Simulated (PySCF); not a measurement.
# C6H8O: a tour of settings

Aim: see how C6H8O (`C=C(C#CC)CO`) answers to the choice of functional, basis, grid and SCF options.

Programs: PySCF 2.14.0, with density-fitted response routines of our own. Each step states its level of theory. These are calculated values for one molecule in the gas phase, unless marked as measured. Atoms are numbered from 0 throughout.

### 1 The molecule as given

15 atoms, charge 0, multiplicity 1; geometry from: GFN2-xTB.

Bonds of the start (Å): C0–C1 1.33, C1–C2 1.42, C2–C3 1.20, C3–C4 1.44, C1–C5 1.51, C5–O6 1.40, C0–H7 1.08, C0–H8 1.08, C4–H9 1.09, C4–H10 1.09, C4–H11 1.09, C5–H12 1.10, C5–H13 1.10, O6–H14 0.96.

### 2 NMR shieldings: PBE0/pcSseg-1

The job: settings as JSON, then the geometry in Å.

```
{"job": {"kind": "nmr", "xc": "PBE0", "basis": "pcSseg-1"}, "charge": 0, "multiplicity": 1}
C     -1.544356    -1.203074     0.886011
C     -0.870362    -0.177846     0.371645
C      0.542380    -0.175512     0.269883
C      1.739625    -0.150929     0.156944
C      3.178897    -0.135519     0.034387
C     -1.540987     1.071433    -0.158725
O     -2.933474     0.967790    -0.304223
H     -2.617872    -1.179318     0.969278
H     -1.042024    -2.080677     1.253729
H      3.496394     0.732583    -0.543076
H      3.520230    -1.040284    -0.468653
H      3.635735    -0.089613     1.022975
H     -1.375658     1.892930     0.546641
H     -1.066534     1.351063    -1.113581
H     -3.126408     0.224963    -0.887597
```

Method: GIAO PBE0/pcSseg-1 NMR shielding, non-relativistic, gas phase.

Command:

```sh
> OMP_NUM_THREADS=1 python probes_run.py task.json out
```

The driver reads the jobs from task.json and runs them one after another.

Standard output:

```text
coarse grid: 12568 points
cycle   1  E = -308.0450554633  dE =  9.666e-01  |g| = 6.560e-01  |ddm| = 3.841e+00
cycle   2  E = -308.0007996631  dE =  4.426e-02  |g| = 8.440e-01  |ddm| = 1.519e+00
cycle   3  E = -308.1296535091  dE = -1.289e-01  |g| = 1.035e-01  |ddm| = 9.485e-01
cycle   4  E = -308.1318295107  dE = -2.176e-03  |g| = 3.213e-02  |ddm| = 1.519e-01
cycle   5  E = -308.1320624350  dE = -2.329e-04  |g| = 1.556e-02  |ddm| = 5.061e-02
cycle   6  E = -308.1321210973  dE = -5.866e-05  |g| = 3.293e-03  |ddm| = 1.481e-02
cycle   7  E = -308.1321230590  dE = -1.962e-06  |g| = 1.555e-03  |ddm| = 3.706e-03
final grid: 121432 points
cycle   8  E = -308.1851902834  dE = -3.039e-05  |g| = 9.056e-03  |ddm| = 7.579e-02
cycle   9  E = -308.1851751323  dE =  1.515e-05  |g| = 1.248e-02  |ddm| = 2.225e-02
cycle  10  E = -308.1852072765  dE = -3.214e-05  |g| = 2.537e-03  |ddm| = 1.211e-02
cycle  11  E = -308.1852088505  dE = -1.574e-06  |g| = 5.446e-04  |ddm| = 2.223e-03
cycle  12  E = -308.1852089123  dE = -6.184e-08  |g| = 1.187e-04  |ddm| = 6.026e-04
cycle  13  E = -308.1852089147  dE = -2.362e-09  |g| = 4.550e-05  |ddm| = 1.314e-04
cycle  14  E = -308.1852089152  dE = -5.319e-10  |g| = 1.217e-05  |ddm| = 5.920e-05
converged SCF energy = -308.1852089152

GIAO shielding tensors (ppm)
atom      isotropic    diamagn.    paramagn.     s11        s22        s33       span
  0 C       62.763     251.500    -188.736    -56.699     72.814    172.176    228.875
  1 C       45.201     267.273    -222.072    -69.808     56.824    148.588    218.396
  2 C      102.693     252.103    -149.411     10.135     15.605    282.338    272.203
  3 C       88.368     268.147    -179.779     19.338     26.891    218.875    199.536
  4 C      181.300     253.898     -72.599    174.057    174.910    194.932     20.874
  5 C      115.983     244.499    -128.516     93.181    104.605    150.163     56.982
  6 O      298.896     385.912     -87.016    255.185    290.672    350.831     95.646
  7 H       25.880      31.028      -5.148     22.747     24.614     30.278      7.530
  8 H       25.887      31.843      -5.955     22.428     24.894     30.340      7.913
  9 H       29.576      29.521       0.055     24.412     28.021     36.296     11.884
 10 H       29.535      28.935       0.600     24.519     27.808     36.277     11.757
 11 H       29.506      28.359       1.147     24.503     27.692     36.324     11.820
 12 H       27.296      28.801      -1.505     23.066     27.854     30.969      7.903
 13 H       27.304      30.475      -3.171     21.926     28.140     31.846      9.920
 14 H       31.578      32.469      -0.891     23.460     29.049     42.226     18.765
```

It took 20 s on 1 thread of Intel Xeon at 2.60GHz, shared host; peak memory 0.72 GiB.

Shifts follow as δ = σ(reference) − σ, with reference shieldings (ppm) from runs at the same level and on the same kind of geometry: 1H TMS 31.72, 13C TMS 186.9, 17O H2O 336.1. The references are single molecules in the gas phase, so shifts against H2O, NH3, PH3, H3PO4 or CFCl3 are not on the usual liquid scales and can be off by tens of ppm. Atoms listed in one row are averaged.

```
       atoms                                 environment  σ (ppm)  δ (ppm)  δ scaled to CDCl3
          C1             fully substituted alkene carbon     45.2    141.7              136.4
          C0                        terminal =CH2 carbon     62.8    124.2              119.3
          C3                               alkyne carbon     88.4     98.6               94.3
          C2                               alkyne carbon    102.7     84.2               80.3
          C5                 allylic sp3 CH2 bonded to O    116.0     70.9               67.3
          C4                   propargylic methyl carbon    181.3      5.6                3.6
          H7          hydrogen on a terminal =CH2 carbon    25.88     5.84               5.61
          H8          hydrogen on a terminal =CH2 carbon    25.89     5.83               5.60
    H12, H13  hydrogen on an allylic sp3 CH2 bonded to O    27.30     4.42               4.27
H9, H10, H11     hydrogen on a propargylic methyl carbon    29.54     2.18               2.16
         H14               hydrogen on an alcohol oxygen    31.58     0.14                  –
          O6                              alcohol oxygen    298.9     37.2                  –
```

The scaled column applies a straight-line fit of computed shieldings to shifts measured in CDCl3 (root-mean-square error 0.16 ppm for H, 1.9 ppm for C).

The run also stored atomic charges by several schemes (e):

```
atoms  Mulliken    IAO  Hirshfeld  ESP fit
   C0     -0.04  -0.32      -0.10    -0.57
   C1     -0.60  -0.02       0.00     0.45
   C2      0.19  -0.08      -0.07    -0.62
   C3     -0.26  -0.04      -0.04     0.33
   C4     -0.19  -0.44      -0.10    -0.57
   C5      0.20  -0.05       0.00     0.01
   O6     -0.45  -0.54      -0.22    -0.58
```

Mayer bond orders: C0–C1 1.94, C1–C2 1.04, C2–C3 2.34, C3–C4 1.23, C1–C5 1.00, C5–O6 0.96.

### 3 Excited states and response: PBE0/def2-SVPD

The job, as its differences from that of step 2:

```diff
@@ -1,2 +1,2 @@
-{"job": {"kind": "nmr", "xc": "PBE0", "basis": "pcSseg-1"}, "charge": 0, "multiplicity": 1}
+{"job": {"kind": "uv", "xc": "PBE0", "basis": "def2-SVPD", "nstates": 6, "ntriplets": 2}, "charge": 0, "multiplicity": 1}
 C     -1.544356    -1.203074     0.886011
```

Method: TDDFT PBE0/def2-SVPD, vertical, gas phase, core orbitals frozen in the response.

Standard output:

```text
coarse grid: 12568 points
cycle   1  E = -307.8797070906  dE =  9.032e-01  |g| = 6.190e-01  |ddm| = 1.148e+01
cycle   2  E = -307.8216137640  dE =  5.809e-02  |g| = 8.461e-01  |ddm| = 3.825e+00
cycle   3  E = -307.9597179970  dE = -1.381e-01  |g| = 1.034e-01  |ddm| = 1.566e+00
cycle   4  E = -307.9620045629  dE = -2.287e-03  |g| = 2.892e-02  |ddm| = 3.022e-01
cycle   5  E = -307.9622128430  dE = -2.083e-04  |g| = 1.320e-02  |ddm| = 9.991e-02
cycle   6  E = -307.9622564194  dE = -4.358e-05  |g| = 3.494e-03  |ddm| = 3.241e-02
cycle   7  E = -307.9622593261  dE = -2.907e-06  |g| = 8.256e-04  |ddm| = 1.021e-02
final grid: 121432 points
cycle   8  E = -308.0142714924  dE = -3.347e-05  |g| = 8.127e-03  |ddm| = 1.918e-01
cycle   9  E = -308.0142635469  dE =  7.945e-06  |g| = 1.045e-02  |ddm| = 4.052e-02
cycle  10  E = -308.0142866480  dE = -2.310e-05  |g| = 1.626e-03  |ddm| = 1.984e-02
cycle  11  E = -308.0142872365  dE = -5.885e-07  |g| = 4.141e-04  |ddm| = 2.940e-03
cycle  12  E = -308.0142872746  dE = -3.812e-08  |g| = 1.585e-04  |ddm| = 9.569e-04
cycle  13  E = -308.0142872801  dE = -5.534e-09  |g| = 3.542e-05  |ddm| = 3.417e-04
cycle  14  E = -308.0142872804  dE = -2.925e-10  |g| = 1.388e-05  |ddm| = 1.110e-04
converged SCF energy = -308.0142872804

Static polarisability (au): isotropic 80.691, principal 54.169 71.063 116.842

Singlet excitations
state   eV       nm        f      main configurations
  1   5.2921    234.3   0.00236   H-1->L 0.95
  2   5.6198    220.6   0.28873   H->L 0.84
  3   6.1641    201.1   0.00613   H->L+1 0.76, H->L+3 0.12
  4   6.3881    194.1   0.01173   H-2->L 0.51, H->L+2 0.20, H->L+1 0.12
  5   6.4150    193.3   0.00999   H-2->L 0.42, H->L+2 0.27, H->L+3 0.18
  6   6.7385    184.0   0.01020   H->L+2 0.45, H->L+3 0.41

Triplet excitations (Tamm-Dancoff, eV): 3.4892 4.9832
```

It took 28 s on 1 thread of Intel Xeon at 2.60GHz, shared host; peak memory 0.84 GiB.

Frontier orbitals and where they lie:

```
orbital     eV                      atoms
 HOMO−3  -9.13  C1 20 %, C2 19 %, O6 15 %
 HOMO−2  -8.24   O6 50 %, C5 12 %, C2 9 %
 HOMO−1  -7.56   C3 34 %, C2 33 %, O6 8 %
   HOMO  -6.80  C0 25 %, C3 23 %, C2 19 %
   LUMO  -0.63  C0 29 %, C1 23 %, C3 14 %
 LUMO+1   0.53  O6 13 %, C5 12 %, C4 11 %
 LUMO+2   0.79  C4 24 %, O6 14 %, C3 12 %
```

With each of the 6 states as a Gaussian band of 0.4 eV half-width at 1/e, the curve within the window shown has maxima at 220 nm (ε 12,000) L/(mol cm). Beyond the last state computed it falls off for lack of states. The curve at chosen wavelengths:

nm, ε (L/mol/cm) and a bar:
```
      176        307 #
      180        580 #
      183        814 ##
      187       1110 ###
      190       1296 ###
      194       1548 ####
      197       1868 #####
      201       2761 #######
      204       3950 ##########
      208       6219 ################
      211       8175 #####################
      215      10476 ###########################
      218      11530 ##############################
      222      11681 ##############################
      225      10887 ############################
      229       8989 #######################
      232       7282 ###################
      236       5074 #############
      239       3663 #########
      243       2223 ######
      246       1462 ####
      250        794 ##
      253        485 #
      257        242 
      260        140 
      264         65
```

Further results of this job:

```
           property  computed
  dipole moment (D)      2.15
polarisability (Å³)     11.96
 HOMO–LUMO gap (eV)      6.18
      −ε(HOMO) (eV)      6.80
```

### 4 Indirect couplings: BLYP/6-31++G**

The job: settings as JSON, then the geometry in Å.

```
{"job": {"kind": "j", "xc": "BLYP", "basis": "6-31++G**", "scf": {"max_cycle": 99}}, "charge": 0, "multiplicity": 1}
C     -0.816964    -0.636426     0.468700
C     -0.460421    -0.094081     0.196600
C      0.286919    -0.092846     0.142768
C      0.920262    -0.079841     0.083023
C      1.681637    -0.071690     0.018191
C     -0.815182     0.566788    -0.083966
O     -1.551808     0.511961    -0.160934
H     -1.384854    -0.623859     0.512748
H     -0.551231    -1.100678     0.663223
H      1.849592     0.387536    -0.287287
H      1.862202    -0.550310    -0.247917
H      1.923304    -0.047405     0.541154
H     -0.727723     1.001360     0.289173
H     -0.564196     0.714712    -0.589084
H     -1.653870     0.119005    -0.469539
```

Method: BLYP/6-31++G** indirect spin-spin coupling, non-relativistic, gas phase.

Standard output:

```text
final grid: 121432 points
cycle   1  E = -290.7803111893  dE =  2.292e+01  |g| = 3.686e+00  |ddm| = 1.134e+06
cycle   2  E = -250.8506254288  dE =  3.993e+01  |g| = 1.088e+01  |ddm| = 3.710e+03
cycle   3  E = -292.9565580001  dE = -4.211e+01  |g| = 9.169e-01  |ddm| = 3.717e+03
cycle   4  E = -293.0238066334  dE = -6.725e-02  |g| = 8.343e-01  |ddm| = 1.311e+02
cycle   5  E = -293.1363678577  dE = -1.126e-01  |g| = 1.776e-01  |ddm| = 2.240e+01
cycle   6  E = -293.1409905887  dE = -4.623e-03  |g| = 4.026e-02  |ddm| = 7.385e+00
cycle   7  E = -293.1412122506  dE = -2.217e-04  |g| = 1.286e-02  |ddm| = 1.448e+00
cycle   8  E = -293.1412357879  dE = -2.354e-05  |g| = 3.816e-03  |ddm| = 4.999e-01
cycle   9  E = -293.1412380345  dE = -2.247e-06  |g| = 8.151e-04  |ddm| = 1.649e-01
cycle  10  E = -293.1412381486  dE = -1.141e-07  |g| = 2.147e-04  |ddm| = 2.915e-02
cycle  11  E = -293.1412381558  dE = -7.222e-09  |g| = 4.242e-05  |ddm| = 9.654e-03
cycle  12  E = -293.1412381561  dE = -3.391e-10  |g| = 5.348e-06  |ddm| = 1.564e-03
converged SCF energy = -293.1412381561

Indirect spin-spin couplings (Hz)
  i      j    bonds     total        FC       PSO       DSO        SD
  0 C    1 C    1     70.796    86.885   -19.513     3.424         -
  0 C    2 C    2     48.640    48.956    -0.298    -0.017         -
  0 C    3 C    3     10.751    11.743    -0.392    -0.600         -
  0 C    4 C    4     -4.218    -3.944     0.199    -0.474         -
  0 C    5 C    2     21.291    22.125    -0.680    -0.154         -
  0 C    6 O    3    -52.572   -53.361     0.797    -0.008         -
  0 C    7 H    1   -351.034  -354.175   -11.614    14.754         -
  0 C    8 H    1   -414.949  -418.303   -10.648    14.002         -
  0 C    9 H    5     11.761    12.401     1.468    -2.108         -
  0 C   10 H    5      0.965     1.418     0.834    -1.287         -
  0 C   11 H    5     -1.381    -0.845     0.883    -1.419         -
  0 C   12 H    3     -3.773    -2.024     1.137    -2.885         -
  0 C   13 H    3      2.214     4.118     2.101    -4.005         -
  0 C   14 H    4      8.819     8.735    -1.444     1.528         -
  1 C    2 C    1     20.999    28.138   -10.675     3.535         -
  1 C    3 C    2    339.450   341.423    -1.377    -0.595         -
  1 C    4 C    3      1.140     2.241    -0.581    -0.520         -
  1 C    5 C    1     95.261   101.270    -9.384     3.374         -
  1 C    6 O    2    -14.915   -18.487     3.601    -0.029         -
  1 C    7 H    2    -12.934    -4.523    -7.497    -0.914         -
  1 C    8 H    2      5.195    13.022    -6.736    -1.092         -
  1 C    9 H    4     -1.033    -0.007     0.641    -1.668         -
  1 C   10 H    4      0.280     1.208     0.731    -1.659         -
  1 C   11 H    4     -1.723    -0.818     0.758    -1.663         -
  1 C   12 H    2    -14.695   -13.400    -2.920     1.625         -
  1 C   13 H    2    -28.559   -26.388    -3.782     1.611         -
  1 C   14 H    3     23.282    24.875    -2.380     0.788         -
  2 C    3 C    1   -605.821  -593.144   -16.300     3.623         -
  2 C    4 C    2    414.051   414.834     0.141    -0.925         -
  2 C    5 C    2      0.671     0.676    -0.557     0.552         -
  2 C    6 O    3    -32.785   -33.022    -0.135     0.371         -
  2 C    7 H    3      5.553     7.486     1.930    -3.864         -
  2 C    8 H    3    110.364   110.500    -1.426     1.289         -
  2 C    9 H    3     -5.117    -5.204     2.931    -2.843         -
  2 C   10 H    3      3.524     3.467     2.858    -2.800         -
  2 C   11 H    3     -1.170    -1.218     2.832    -2.784         -
  2 C   12 H    3     17.056    17.224    -0.806     0.638         -
  2 C   13 H    3     30.996    30.639    -2.043     2.400         -
  2 C   14 H    4     -3.456    -3.003     1.608    -2.061         -
  3 C    4 C    1     43.009    48.228    -7.398     2.178         -
  3 C    5 C    3      2.495     2.814    -0.083    -0.235         -
  3 C    6 O    4     -0.288    -0.325    -0.306     0.343         -
  3 C    7 H    4     -5.133    -3.591     1.730    -3.272         -
  3 C    8 H    4    -19.555   -19.002     0.154    -0.707         -
  3 C    9 H    2     -8.894    -6.922    -1.450    -0.522         -
  3 C   10 H    2     -6.897    -5.503    -0.879    -0.515         -
  3 C   11 H    2     -8.627    -7.362    -0.755    -0.511         -
  3 C   12 H    4      0.317     0.458     0.776    -0.917         -
  3 C   13 H    4      4.703     4.756    -0.165     0.113         -
  3 C   14 H    5     -0.662    -0.141     1.583    -2.103         -
  4 C    5 C    4     -2.407    -2.260     0.140    -0.287         -
  4 C    6 O    5     -1.175    -1.335    -0.086     0.247         -
  4 C    7 H    5     -1.584    -0.595     1.244    -2.234         -
  4 C    8 H    5     -1.093    -0.668     0.584    -1.010         -
  4 C    9 H    1   -304.480  -316.502    -0.267    12.289         -
  4 C   10 H    1   -303.695  -315.933    -0.074    12.311         -
  4 C   11 H    1   -301.327  -313.694     0.046    12.322         -
  4 C   12 H    5     -0.873    -0.481     0.694    -1.086         -
  4 C   13 H    5     -1.665    -1.307     0.270    -0.628         -
  4 C   14 H    6     -0.589    -0.136     1.129    -1.582         -
  5 C    6 O    1    -64.414   -71.190     8.027    -1.251         -
  5 C    7 H    3     45.648    46.067    -0.273    -0.147         -
  5 C    8 H    3      2.240     4.904     1.369    -4.032         -
  5 C    9 H    5      4.198     4.048     0.513    -0.363         -
  5 C   10 H    5      0.914     1.208     1.091    -1.386         -
  5 C   11 H    5      2.789     3.014     1.012    -1.237         -
  5 C   12 H    1   -226.895  -238.186    -7.311    18.601         -
  5 C   13 H    1   -271.860  -282.506    -7.912    18.558         -
  5 C   14 H    2    -21.179   -18.088    -0.090    -3.001         -
  6 O    7 H    4     -9.965    -9.899     1.457    -1.523         -
  6 O    8 H    4      3.231     2.796    -1.344     1.779         -
  6 O    9 H    6     -0.654    -0.913    -0.487     0.747         -
  6 O   10 H    6     -0.685    -1.027    -0.550     0.893         -
  6 O   11 H    6      0.430     0.124    -0.612     0.918         -
  6 O   12 H    2     19.481    17.849     1.306     0.327         -
  6 O   13 H    2     -1.015    -2.467     0.552     0.900         -
  6 O   14 H    1    188.633   206.100    -7.919    -9.548         -
  7 H    8 H    2     23.999    30.648     8.960   -15.609         -
  7 H    9 H    6     -2.207     0.337     5.855    -8.399         -
  7 H   10 H    6     -3.043    -0.721     4.872    -7.194         -
  7 H   11 H    6     -3.370    -1.042     5.000    -7.327         -
  7 H   12 H    4     -4.173    -0.802     5.615    -8.985         -
  7 H   13 H    4    -12.559    -7.513    10.141   -15.187         -
  7 H   14 H    5     10.383     4.636   -11.925    17.671         -
  8 H    9 H    6     -1.027     0.863     5.298    -7.189         -
  8 H   10 H    6     -1.576    -1.129     0.950    -1.396         -
  8 H   11 H    6     -1.142    -0.471     1.692    -2.363         -
  8 H   12 H    4     -6.628    -1.394     9.829   -15.063         -
  8 H   13 H    4     -9.884    -4.287    10.413   -16.009         -
  8 H   14 H    5     -2.624     0.435     5.504    -8.564         -
  9 H   10 H    2      0.561    -1.761    16.246   -13.925         -
  9 H   11 H    2     -1.797    -4.180    16.319   -13.936         -
  9 H   13 H    6      2.706     2.299    -1.456     1.862         -
  9 H   14 H    7     -0.157     1.161     3.827    -5.145         -
 10 H   11 H    2     -5.245    -7.830    16.512   -13.928         -
 10 H   12 H    6      6.540     8.225     5.313    -6.998         -
 10 H   13 H    6     -0.229     0.665     2.705    -3.599         -
 10 H   14 H    7      0.461     1.589     3.505    -4.633         -
 11 H   12 H    6      3.136     3.907     2.406    -3.177         -
 11 H   13 H    6      5.303     6.570     4.202    -5.470         -
 11 H   14 H    7      1.971     3.709     5.037    -6.775         -
 12 H   13 H    2     -8.577    -9.295     4.491    -3.773         -
 12 H   14 H    3    -28.457   -13.277    21.329   -36.509         -
 13 H   14 H    3      1.687     4.057     3.783    -6.154         -
```

Wall time 32 s (1 thread of Intel Xeon at 2.60GHz, shared host); peak memory 0.53 GiB.

It converged, yet the result is unsound: all coordinates were scaled by 0.529, as when Å and bohr are mixed up. Its HOMO lies at -3.11 eV, against -6.78 eV in step 2 (PBE0/pcSseg-1), a different level, so the two don't compare directly.

(Part 1 of 2 ends here.)
